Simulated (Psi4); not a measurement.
**M06-2X/def2-TZVP run of GeClF (SMILES [F][Ge][Cl])**

What is the vertical ionisation energy of GeClF at M06-2X/def2-TZVP? 

The calculation is run with Psi4 1.11.

### Step 1. Starting point

The species is GeClF (3 atoms), meant as a singlet with charge 0. As SMILES, `[F][Ge][Cl]`. The shape is that of a PBE0-D4/def2-TZVP optimisation.

Bond lengths: F1–Ge2 1.748 Å, Ge2–Cl3 2.180 Å. Angles: F1–Ge2–Cl3 98.3°.

### Step 2. Energy and forces at M06-2X/def2-TZVP

job.inp

```
memory 2200 MB

molecule {
  0 1
  F
  Ge 1 1.748003
  Cl 2 2.179677 1 98.34974
  units angstrom
  symmetry c1
  no_reorient
  no_com
}

set basis def2-TZVP
set reference rks
set puream true
set e_convergence 1e-09
set d_convergence 1e-08
set scf_type pk
set dft_radial_points 99
set dft_spherical_points 590

energy_value, wavefunction = gradient('m06-2x', return_wfn=True)
oeprop(wavefunction, 'MAYER_INDICES', 'DIPOLE', 'LOWDIN_CHARGES', title='M06-2X')
```

Launch:

```console
psi4 -n 1 job.inp job.out
```

job.out:

```text
[...]
  Running in c1 symmetry.
[...]
  Nuclear repulsion =  246.377398601329787
[...]
  Multiplicity = 1
[...]
  Nalpha       = 29
  Nbeta        = 29
[...]
    Number of basis functions: 116
[...]
   @RKS iter   1: -2635.90821157834580   -2.79716e+00   2.46455e-02 ADIIS/DIIS
[...]
   @RKS iter  12: -2637.14794921318298   -1.22782e-11   6.31504e-09 DIIS
[...]
    Orbital Energies [Eh]
    ---------------------
    Doubly Occupied:
       1A   -401.086919     2A   -102.635968     3A    -50.593622
       4A    -45.118223     5A    -45.116590     6A    -45.115743
       7A    -25.226064     8A     -9.800064     9A     -7.519801
      10A     -7.518169    11A     -7.517326    12A     -6.562219
      13A     -4.727672    14A     -4.722836    15A     -4.719363
      16A     -1.469803    17A     -1.463583    18A     -1.462507
      19A     -1.460172    20A     -1.455672    21A     -1.297060
      22A     -0.915927    23A     -0.618319    24A     -0.523231
      25A     -0.517016    26A     -0.489234    27A     -0.402466
      28A     -0.396951    29A     -0.349447
[...]
  @RKS Final Energy: -2637.14794921318298
   => Energetics <=
    Nuclear Repulsion Energy =            246.3773986013297872
    One-Electron Energy =               -4161.1494834913210070
    Two-Electron Energy =                1333.2980948262961647
    DFT Exchange-Correlation Energy =     -55.6739591494880841
    Empirical Dispersion Energy =           0.0000000000000000
    VV10 Nonlocal Energy =                  0.0000000000000000
    Total Energy =                      -2637.1479492131829829
[...]
  -Total Gradient:
     Atom            X                  Y                   Z
    ------   -----------------  -----------------  -----------------
       1       -0.000801762969     0.002227924869    -0.000000000000
       2        0.002335270361    -0.001788315992     0.000000000000
       3       -0.001567231406    -0.000406505912     0.000000000000
[...]
 Multipole Moments:
 ------------------------------------------------------------------------------------
     Multipole            Electronic (a.u.)      Nuclear  (a.u.)        Total (a.u.)
 ------------------------------------------------------------------------------------
 L = 1.  Multiply by 2.5417464519 to convert [e a0] to [Debye]
 Dipole X            :         -5.3228730            4.6496097           -0.6732633
 Dipole Y            :         -1.1961055            0.5854862           -0.6106194
 Dipole Z            :          0.0000000            0.0000000            0.0000000
 Magnitude           :                                                    0.9089222
[...]
```

Run time: 31 s. Hardware: 1 thread of Intel Xeon Platinum 8488C (Sapphire Rapids), shared host; peak memory 0.76 GiB.

### Step 3. The doublet cation at the same level

clfge.xyz

```xyz
3
ClFGe
F      0.110400     1.418700     0.206200
Ge    -0.762800     0.035600    -0.410300
Cl     0.641600    -1.519100     0.191000
```

calc.py

```python
import psi4

psi4.set_memory('2200 MB')
psi4.set_num_threads(1)
psi4.core.set_output_file('output.dat', False)

with open('clfge.xyz') as f:
    atoms = ''.join(f.readlines()[2:])
m = psi4.geometry('1 2\n' + atoms + 'symmetry c1')

psi4.set_options({
    'reference': 'uks',
    'puream': True,
    'e_convergence': 1e-09,
    'd_convergence': 1e-08,
    'scf_type': 'pk',
    'dft_radial_points': 99,
    'dft_spherical_points': 590,
    'maxiter': 100,
})

result = psi4.gradient("m06-2x/def2-TZVP")
print('gradient / Eh bohr^-1')
print(result.np.round(6))
```

Launch:

```console
python calc.py
```

output.dat:

```text
[...]
  Running in c1 symmetry.
[...]
  Nuclear repulsion =  246.377351934708940
[...]
  Multiplicity = 2
[...]
  Nalpha       = 29
  Nbeta        = 28
[...]
    Number of basis functions: 116
[...]
   @UKS iter   1: -2635.41379987500386   -2.30275e+00   2.47574e-02 DIIS/ADIIS
[...]
   @UKS iter  18: -2636.75218816335564   -7.27596e-12   8.28977e-09 DIIS
[...]
   @S^2 Observed:                7.615822084E-01
[...]
    Orbital Energies [Eh]
    ---------------------
    Alpha Occupied:
       1A   -401.401169     2A   -102.923350     3A    -50.905810
       4A    -45.430579     5A    -45.429314     6A    -45.427792
       7A    -25.488445     8A    -10.081923     9A     -7.809170
      10A     -7.798587    11A     -7.798083    12A     -6.872072
      13A     -5.037373    14A     -5.032516    15A     -5.028812
      16A     -1.775960    17A     -1.771802    18A     -1.771199
      19A     -1.769831    20A     -1.765147    21A     -1.552407
      22A     -1.187433    23A     -0.885591    24A     -0.777017
      25A     -0.762191    26A     -0.755630    27A     -0.656271
      28A     -0.655675    29A     -0.644241
    Alpha Virtual:
[...]
  @UKS Final Energy: -2636.75218816335564
   => Energetics <=
    Nuclear Repulsion Energy =            246.3773519347089405
    One-Electron Energy =               -4144.5640374086842712
    Two-Electron Energy =                1316.9421867407777427
    DFT Exchange-Correlation Energy =     -55.5076894301576260
    Empirical Dispersion Energy =           0.0000000000000000
    VV10 Nonlocal Energy =                  0.0000000000000000
    Total Energy =                      -2636.7521881633556404
  UHF NO Occupations:
  HONO-2 :   27  A 1.9989355
  HONO-1 :   28  A 1.9955237
[...]
 Multipole Moments:
 ------------------------------------------------------------------------------------
     Multipole            Electronic (a.u.)      Nuclear  (a.u.)        Total (a.u.)
 ------------------------------------------------------------------------------------
 L = 1.  Multiply by 2.5417464519 to convert [e a0] to [Debye]
 Dipole X            :         -5.2448263            4.0496531           -1.1951732
 Dipole Y            :          1.9465208           -2.3583850           -0.4118641
 Dipole Z            :          0.0000000            0.0000000            0.0000000
 Magnitude           :                                                    1.2641483
[...]
  -Total Gradient:
     Atom            X                  Y                   Z
    ------   -----------------  -----------------  -----------------
       1        0.033005813609     0.022293235600     0.000000000000
       2       -0.056206965662    -0.013058282256    -0.000000000000
       3        0.023173040443    -0.009220698127    -0.000000000000
[...]
```

The script printed:

```text
gradient / Eh bohr^-1
[[ 0.033006  0.022293  0.      ]
 [-0.056207 -0.013058 -0.      ]
 [ 0.023173 -0.009221 -0.      ]]
```

It took 50 s on 1 thread of Intel Xeon Platinum 8488C (Sapphire Rapids), shared host; peak memory 0.77 GiB.

### Step 4. Summary of results

At M06-2X/def2-TZVP:

| quantity | value |
| --- | --- |
| singlet GeClF: total energy | -2637.14795 Eh |
| singlet GeClF: dipole moment | 2.31 D |
| singlet GeClF: HOMO energy | -9.51 eV |
| singlet GeClF: LUMO energy | -1.98 eV |
| singlet GeClF: HOMO–LUMO gap | 7.53 eV |
| singlet GeClF: largest force on an atom | 0.151 eV/Å |
| doublet cation: total energy | -2636.75219 Eh |
| doublet cation: HOMO energy (highest over α and β) | -17.42 eV |
| doublet cation: LUMO energy (lowest over α and β) | -12.37 eV |
| doublet cation: ⟨S²⟩ | 0.762 |
| doublet cation: largest force on an atom | 2.967 eV/Å |
| vertical ionisation energy (to the doublet cation) | 10.769 eV |

Removing an electron at fixed nuclei costs 10.77 eV (248 kcal/mol). The negative HOMO energy of the first species, 9.51 eV, lies 1.26 eV below that difference. 
